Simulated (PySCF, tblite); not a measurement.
# C2H11BrOSi3: geometry, infrared bands and NMR shifts

What infrared bands and NMR shifts should C2H11BrOSi3 (`[SiH3]OCC([SiH3])([SiH3])Br`) show?

The runs use tblite 0.8.0 and PySCF 2.14.0, with density-fitted response routines of our own; the level of theory stands in each step. All values are computed, except where a source is named. Atoms are numbered from 0 throughout.

### 1 Starting geometry

18 atoms, charge 0, multiplicity 1; geometry from: force field or distance geometry start.

Bonds of the start (Å): Si0–O1 1.68, O1–C2 1.42, C2–C3 1.55, C3–Si4 1.84, C3–Si5 1.87, C3–Br6 2.00, Si0–H7 1.49, Si0–H8 1.48, Si0–H9 1.48, C2–H10 1.10, C2–H11 1.10, Si4–H12 1.48, Si4–H13 1.48, Si4–H14 1.50, Si5–H15 1.48, Si5–H16 1.48, Si5–H17 1.49.

### 2 Geometry optimisation with GFN2-xTB

Job settings and geometry (Å):

```
{"job": {"kind": "relax", "xc": "GFN2-xTB", "basis": "xTB"}, "charge": 0, "multiplicity": 1}
Si     2.982900     0.292300    -0.100800
O      1.347900    -0.067000    -0.231600
C      0.427500     0.689800     0.543700
C     -1.019800     0.213000     0.284900
Si    -1.656600     0.359900    -1.439700
Si    -1.397100    -1.547800     0.789000
Br    -2.194900     1.373400     1.421400
H      3.181600     1.707100    -0.514800
H      3.758200    -0.620100    -0.968100
H      3.386800     0.138600     1.318200
H      0.508000     1.752600     0.261500
H      0.665600     0.604300     1.610100
H     -0.951500    -0.537300    -2.383400
H     -3.106500     0.069000    -1.552000
H     -1.456900     1.759500    -1.936300
H     -0.672700    -2.539600    -0.033000
H     -2.842900    -1.859800     0.720900
H     -0.968200    -1.781700     2.198300
```

On the command line:

```bash
OMP_NUM_THREADS=1 python probes_run.py task.json out
```

The driver reads the jobs from task.json and runs them one after another.

Standard output:

```text
step      E/eV     max force
  0    -633.19392    2.438
  1    -633.33881    0.941
  2    -633.39101    0.633
  3    -633.41658    0.569
  4    -633.44646    0.377
  5    -633.46853    0.353
  6    -633.48679    0.325
  7    -633.50084    0.338
  8    -633.51118    0.222
  9    -633.51916    0.189
 10    -633.52602    0.178
 11    -633.53264    0.210
 12    -633.53900    0.153
 13    -633.54419    0.149
 14    -633.54825    0.140
 15    -633.55266    0.180
 16    -633.55814    0.222
 17    -633.56346    0.161
 18    -633.56766    0.150
 19    -633.57113    0.136
 20    -633.57478    0.180
 21    -633.57935    0.201
 22    -633.58457    0.197
 23    -633.58955    0.164
 24    -633.59415    0.199
 25    -633.59926    0.193
 26    -633.60445    0.182
 27    -633.60812    0.114
 28    -633.61010    0.093
 29    -633.61135    0.089
 30    -633.61267    0.092
 31    -633.61445    0.105
 32    -633.61645    0.143
 33    -633.61809    0.133
 34    -633.61914    0.075
 35    -633.61982    0.064
 36    -633.62039    0.063
 37    -633.62104    0.088
 38    -633.62170    0.098
 39    -633.62227    0.080
 40    -633.62277    0.060
 41    -633.62328    0.105
 42    -633.62383    0.115
 43    -633.62432    0.082
 44    -633.62467    0.038
 45    -633.62492    0.029
 46    -633.62519    0.061
 47    -633.62557    0.086
 48    -633.62601    0.084
 49    -633.62636    0.054
 50    -633.62655    0.028
 51    -633.62668    0.033
 52    -633.62685    0.043
 53    -633.62709    0.055
 54    -633.62733    0.049
 55    -633.62746    0.023
 56    -633.62752    0.019
 57    -633.62757    0.020
 58    -633.62763    0.029
 59    -633.62774    0.037
 60    -633.62789    0.034
 61    -633.62805    0.033
 62    -633.62820    0.029
 63    -633.62829    0.017
 64    -633.62835    0.014
 65    -633.62839    0.014
 66    -633.62844    0.017
 67    -633.62850    0.020
 68    -633.62859    0.022
 69    -633.62871    0.025
 70    -633.62881    0.022
 71    -633.62890    0.021
 72    -633.62897    0.022
 73    -633.62901    0.015
 74    -633.62904    0.014
 75    -633.62906    0.015
 76    -633.62909    0.013
 77    -633.62913    0.017
 78    -633.62917    0.016
 79    -633.62921    0.014
 80    -633.62924    0.013
 81    -633.62928    0.019
 82    -633.62932    0.025
 83    -633.62938    0.025
 84    -633.62945    0.023
 85    -633.62952    0.020
 86    -633.62957    0.018
 87    -633.62962    0.017
 88    -633.62967    0.014
 89    -633.62972    0.013
 90    -633.62974    0.009
```

Hardware: 1 thread of Intel Xeon at 2.50GHz, shared host.

Relaxation path: (not every step is listed)

| step | energy from step 0 (eV) | largest force (eV/Å) |
| --- | --- | --- |
| 0 | 0.0000 | 2.4378 |
| 1 | -0.1449 | 0.9406 |
| 2 | -0.1971 | 0.6330 |
| 3 | -0.2227 | 0.5685 |
| 4 | -0.2525 | 0.3767 |
| 5 | -0.2746 | 0.3534 |
| 6 | -0.2929 | 0.3248 |
| 7 | -0.3069 | 0.3380 |
| 8 | -0.3173 | 0.2224 |
| 15 | -0.3587 | 0.1800 |
| 22 | -0.3906 | 0.1973 |
| 29 | -0.4174 | 0.0887 |
| 36 | -0.4265 | 0.0627 |
| 43 | -0.4304 | 0.0824 |
| 50 | -0.4326 | 0.0279 |
| 57 | -0.4336 | 0.0201 |
| 64 | -0.4344 | 0.0144 |
| 71 | -0.4350 | 0.0207 |
| 78 | -0.4352 | 0.0165 |
| 85 | -0.4356 | 0.0205 |
| 86 | -0.4356 | 0.0176 |
| 87 | -0.4357 | 0.0171 |
| 88 | -0.4357 | 0.0143 |
| 89 | -0.4358 | 0.0134 |
| 90 | -0.4358 | 0.0095 |

Close pairs (by a distance rule), those that changed most:

| bond | before (Å) | after (Å) | change (Å) |
| --- | --- | --- | --- |
| C3–Si4 | 1.844 | 1.910 | +0.065 |
| Si0–O1 | 1.679 | 1.624 | -0.055 |
| C3–Si5 | 1.870 | 1.910 | +0.040 |
| C2–C3 | 1.546 | 1.510 | -0.036 |
| Si4–H14 | 1.498 | 1.464 | -0.035 |
| C3–Br6 | 2.005 | 1.976 | -0.029 |
| O1–C2 | 1.422 | 1.394 | -0.028 |
| Si5–H17 | 1.492 | 1.464 | -0.027 |

The final coordinates are the input of the step that follows.

### 3 Vibrational analysis with GFN2-xTB

Job settings and geometry (Å):

```
{"job": {"kind": "ir", "xc": "GFN2-xTB", "basis": "xTB"}, "charge": 0, "multiplicity": 1}
Si     2.830065     0.191835    -0.168883
O      1.215871     0.016678    -0.130509
C      0.288238     0.751774     0.605747
C     -1.074571     0.187094     0.283803
Si    -1.516425     0.480610    -1.550628
Si    -1.228568    -1.612221     0.904912
Br    -2.386220     1.232374     1.329001
H      3.199181     1.530925    -0.636240
H      3.140191    -0.870288    -1.110893
H      3.408080    -0.004551     1.163450
H      0.355724     1.816397     0.337032
H      0.514247     0.671718     1.679519
H     -0.611502    -0.289777    -2.395614
H     -2.903704     0.049603    -1.711412
H     -1.394310     1.918719    -1.793880
H     -0.312369    -2.463665     0.154345
H     -2.622043    -2.001286     0.694479
H     -0.910642    -1.599622     2.334114
```

Standard output:

```text
mode    cm-1     km/mol
  1      24.0      0.68
  2      36.0      2.15
  3      81.1      2.47
  4     123.7      0.49
  5     127.7      0.22
  6     145.0      0.19
  7     150.6      0.07
  8     162.8      1.90
  9     169.5      1.80
 10     241.0      4.76
 11     262.2      7.77
 12     293.7      0.07
 13     465.1     10.68
 14     524.0     10.20
 15     535.3     33.15
 16     545.5      3.26
 17     598.5     51.45
 18     606.9    117.32
 19     628.9     72.29
 20     709.7     84.33
 21     738.2     80.50
 22     758.3     81.37
 23     759.4     70.32
 24     767.1    148.16
 25     775.4    245.31
 26     780.0    645.07
 27     790.5    261.36
 28     808.7    422.40
 29     822.2     21.11
 30     832.6    203.98
 31     852.9    204.90
 32    1070.9     37.08
 33    1123.8     52.11
 34    1148.7    192.52
 35    1243.6      0.06
 36    1352.8      6.37
 37    1516.5      0.38
 38    2224.5    307.62
 39    2254.6    161.74
 40    2272.8    278.29
 41    2280.0    231.38
 42    2291.9     16.31
 43    2303.4    479.05
 44    2317.7     32.71
 45    2328.1    473.03
 46    2352.9    310.03
 47    2850.5     51.86
 48    2889.2     61.50
```

The strongest bands and the atoms that carry them (share of the mass-weighted mode):

| cm⁻¹ | km/mol | atoms |
| --- | --- | --- |
| 780 | 645.1 | H13 19 %, H16 17 %, H14 15 %, H17 14 % |
| 790 | 261.4 | H7 18 %, H9 18 %, H8 17 % |
| 809 | 422.4 | H9 15 %, H7 15 %, H16 10 % |
| 2224 | 307.6 | H7 48 %, H9 48 % |
| 2273 | 278.3 | H17 75 %, H14 16 % |
| 2303 | 479.1 | H13 63 %, H16 34 % |
| 2328 | 473.0 | H12 66 %, H15 29 % |
| 2353 | 310.0 | H8 95 % |

### 4 Nuclear shieldings: PBE0/pcSseg-1

The job, as its differences from that of step 3:

```diff
@@ -1,2 +1,2 @@
-{"job": {"kind": "ir", "xc": "GFN2-xTB", "basis": "xTB"}, "charge": 0, "multiplicity": 1}
+{"job": {"kind": "nmr", "xc": "PBE0", "basis": "pcSseg-1"}, "charge": 0, "multiplicity": 1}
 Si     2.830065     0.191835    -0.168883
```

Level: GIAO PBE0/pcSseg-1 NMR shielding, non-relativistic, gas phase.

Standard output:

```text
coarse grid: 69304 points
cycle   1  E = -3599.4343586427  dE = -7.303e-01  |g| = 9.355e-01  |ddm| = 3.890e+00
cycle   2  E = -3599.3120620909  dE =  1.223e-01  |g| = 1.096e+00  |ddm| = 1.494e+00
cycle   3  E = -3599.5017772638  dE = -1.897e-01  |g| = 2.796e-01  |ddm| = 1.250e+00
cycle   4  E = -3599.5155467151  dE = -1.377e-02  |g| = 3.680e-02  |ddm| = 2.492e-01
cycle   5  E = -3599.5156400080  dE = -9.329e-05  |g| = 2.006e-02  |ddm| = 4.916e-02
cycle   6  E = -3599.5157453087  dE = -1.053e-04  |g| = 4.981e-03  |ddm| = 2.354e-02
cycle   7  E = -3599.5157499521  dE = -4.643e-06  |g| = 9.135e-04  |ddm| = 4.592e-03
final grid: 141568 points
cycle   8  E = -3599.5157476606  dE =  2.317e-08  |g| = 1.143e-03  |ddm| = 2.812e-03
cycle   9  E = -3599.5157474339  dE =  2.267e-07  |g| = 1.524e-03  |ddm| = 2.236e-03
cycle  10  E = -3599.5157479326  dE = -4.987e-07  |g| = 1.830e-04  |ddm| = 1.359e-03
cycle  11  E = -3599.5157479411  dE = -8.463e-09  |g| = 1.742e-05  |ddm| = 1.820e-04
cycle  12  E = -3599.5157479412  dE = -7.003e-11  |g| = 7.314e-06  |ddm| = 2.755e-05
converged SCF energy = -3599.5157479412

GIAO shielding tensors (ppm)
atom      isotropic    diamagn.    paramagn.     s11        s22        s33       span
  0 Si     384.028     880.653    -496.625    338.645    344.203    469.238    130.593
  1 O      298.224     400.962    -102.737    270.954    303.288    320.431     49.477
  2 C      110.842     244.273    -133.431     82.261     99.381    150.885     68.624
  3 C      148.896     252.673    -103.777    116.778    135.139    194.772     77.994
  4 Si     402.637     879.811    -477.174    357.603    388.169    462.139    104.536
  5 Si     402.583     879.802    -477.219    357.415    388.121    462.213    104.798
  6 Br    2199.982    3123.639    -923.657   1743.124   1894.566   2962.258   1219.134
  7 H       26.777      29.270      -2.493     23.195     25.089     32.047      8.853
  8 H       26.822      29.828      -3.006     22.750     25.247     32.469      9.719
  9 H       26.777      29.274      -2.496     23.195     25.092     32.045      8.849
 10 H       27.638      31.343      -3.705     22.638     29.474     30.802      8.164
 11 H       27.637      31.341      -3.704     22.639     29.476     30.796      8.157
 12 H       27.204      29.583      -2.379     22.827     25.822     32.962     10.135
 13 H       27.600      29.542      -1.942     23.883     25.876     33.040      9.156
 14 H       27.755      29.389      -1.634     24.390     25.795     33.080      8.690
 15 H       27.197      29.577      -2.380     22.823     25.813     32.955     10.132
 16 H       27.592      29.534      -1.941     23.878     25.866     33.033      9.154
 17 H       27.747      29.380      -1.633     24.384     25.786     33.070      8.686
```

It took 2.5 min on 1 thread of Intel Xeon at 2.50GHz, shared host; peak memory 1.1 GiB.

The references, computed at this level on geometries of the same kind, shield at (ppm): ¹H TMS 31.72, ¹³C TMS 186.9, ²⁹Si TMS 349.2, ¹⁷O H2O 336.1, ⁷⁹Br HBr 2622. Their shielding less the atom's gives the shift. The references are single molecules in the gas phase, so shifts against H2O, NH3, PH3, H3PO4 or CFCl3 are not on the usual liquid scales and can be off by tens of ppm. Atoms listed in one row are averaged.

```
                       atoms                                         environment  σ (ppm)  δ (ppm)  δ scaled to CDCl3
                          C2                                 sp3 CH2 bonded to O    110.8     76.1               72.3
                          C3  fully substituted sp3 carbon bonded to Br and 2 Si    148.9     38.0               20.4
                  H7, H8, H9                   hydrogen on a silicon bonded to O    26.79     4.92                  –
H12, H13, H14, H15, H16, H17                   hydrogen on a silicon bonded to C    27.52     4.20                  –
                    H10, H11                  hydrogen on an sp3 CH2 bonded to O    27.64     4.08               3.95
                         Si0                            silicon bonded to O, 3 H    384.0    -34.9                  –
                    Si4, Si5                            silicon bonded to C, 3 H    402.6    -53.5                  –
                          O1                              oxygen bonded to C, Si    298.2     37.9                  –
                         Br6                                 bromine bonded to C     2200      422                  –
```

The scaled column applies a straight-line fit of computed shieldings to shifts measured in CDCl3, with any fitted terms for Cl, Br or S neighbours (root-mean-square error 0.16 ppm for H, 1.9 ppm for C).

Charges from the same density, by scheme (e):

| atoms | Mulliken | IAO | Hirshfeld | ESP fit |
| --- | --- | --- | --- | --- |
| Si0 | 0.70 | 0.87 | 0.39 | 0.58 |
| O1 | -0.65 | -0.64 | -0.20 | -0.14 |
| C2 | 0.21 | -0.04 | -0.01 | -0.41 |
| C3 | -0.84 | -0.51 | -0.13 | -0.55 |
| Si4, Si5 | 0.57 | 0.60 | 0.28 | 0.40 |
| Br6 | -0.10 | -0.06 | 0.00 | 0.00 |

Mayer bond orders: Si0–O1 0.93, O1–C2 0.88, C2–C3 0.94, C3–Si4 0.79, C3–Si5 0.79, C3–Br6 1.01.

Orbitals, density, ELF and potential are computed afterwards from the orbital file.

Frontier orbitals at PBE0/pcSseg-1, with the share of their density that lies nearest to each atom:

```
orbital  energy (eV)            lies on
   HOMO        -7.67  Br6 56 %; C3 18 %
   LUMO        -0.71  Br6 36 %; C3 27 %
```

ELF in a plane through or near 6 of the atoms.

Ten even steps from ' ' (0.00) to '@' (1.00):
```
                                                        
                                                        
                                ..                      
                            ::++**==..                  
                            --##%%**::....              
          ::::::            --**##==--**%%@@##..        
      ..++%%%%##::          --..==**::@@@@@@@@**        
      ::##@@@@%%--  ..--..  ::..**##..@@@@@@@@**        
      ..==####--..--##%%**....**++----##%%%%**..        
        ......##++==%%++%%--..++##**::                  
        ......##++==##++%%--..++##**::                  
      ..==####--..--**%%##....**++----##%%%%**..        
      ::##@@@@%%--  ..--..  ::..**%%..@@@@@@@@**        
      ..++%%%%##::          --..++**..@@@@@@@@**        
          ::::..            ==**##==--**%%%%##..        
                            --##%%**::......            
                            ::++**==..                  
                                ..                      
                                                        
                                                        
```
The map spans 12.0 Å across and 10.6 Å up, centred on the molecule. Atoms in the plane (x, y in Å): Si0 (-2.8, 0.0), O1 (-1.2, 0.0), Si4 (1.4, -1.6), Si5 (1.4, 1.6), H13 (2.9, -1.6), H16 (2.9, 1.6).

log10 of the density (e/Å³) in the same plane.

Ten even steps from '0' (-4.0) to '9' (1.4):
```
0000000000000000000000000000
0000000000000011111000000000
0000000000000122322210000000
0000000000001234443322100000
0000111110012345554433210000
0011233322123456666554321000
0012344443333456897766432100
0123456655554456997776532100
0123566666676556666655432000
0123567987888656665543321000
0123567987888656665543321000
0123566666676556666655432000
0123456655554456997776532100
0012344443333456897766432100
0011233322123456666554321000
0000111110012345554433210000
0000000000001234443322100000
0000000000000122322210000000
0000000000000011111000000000
0000000000000000000000000000
```
The map spans 12.0 Å across and 10.6 Å up, centred on the molecule. Atoms in the plane (x, y in Å): Si0 (-2.8, 0.0), O1 (-1.2, 0.0), Si4 (1.4, -1.6), Si5 (1.4, 1.6), H13 (2.9, -1.6), H16 (2.9, 1.6).

On the surface of density 0.002 e/bohr³ the electrostatic potential runs from -0.62 V near O1 to 1.43 V near H7.

### 5 Results

| quantity | value |
| --- | --- |
| strongest single infrared mode (GFN2-xTB) | 780 cm⁻¹, 645 km/mol |
| zero-point energy (GFN2-xTB) | 70.0 kcal/mol |
| ¹³C shifts against TMS (PBE0/pcSseg-1) | 76.1, 38.0 ppm |
| ¹H shifts against TMS (PBE0/pcSseg-1, means over atoms taken as alike) | 4.92, 4.20, 4.08 ppm |
| ²⁹Si shifts against TMS (PBE0/pcSseg-1, means over atoms taken as alike) | -34.9, -53.5 ppm |
| ¹⁷O shifts against H2O (PBE0/pcSseg-1) | 37.9 ppm |
| ⁷⁹Br shifts against HBr (PBE0/pcSseg-1) | 422 ppm |
| surface potential, least and greatest | -0.62 V and 1.43 V |

**Reading.** Over 90 steps the energy fell by 0.436 eV; of the close pairs, C3–Si4 changed most, 1.844 to 1.910 Å. No mode is imaginary among the 48: a minimum at this level. The strongest single mode, at 780 cm⁻¹, has its largest shares on H13, H16, H14 and H17 (the list is cut at 4 atoms). GFN2-xTB is a fitted tight-binding method: band positions and strengths are rough. Its intensities can rank the bands wrongly. C3 stands next to heavy halogen, whose spin-orbit shielding this run leaves out, so the computed shift lies too far downfield, most of all for carbon beside Br or I. C2 (sp3 CH2 bonded to O) lies farthest downfield among carbon, at 76.1 ppm; deshielded by the electronegative neighbour. At PBE0/pcSseg-1: Shielding is most anisotropic at Br6 (span 1219 ppm, paramagnetic term -924 ppm). By nearest atom (PBE0/pcSseg-1), the HOMO sits on Br6 56 %; C3 18 % and the LUMO on Br6 36 %; C3 27 %. Spin-orbit coupling is left out, which matters for shieldings and couplings at and beside the heavy atoms.
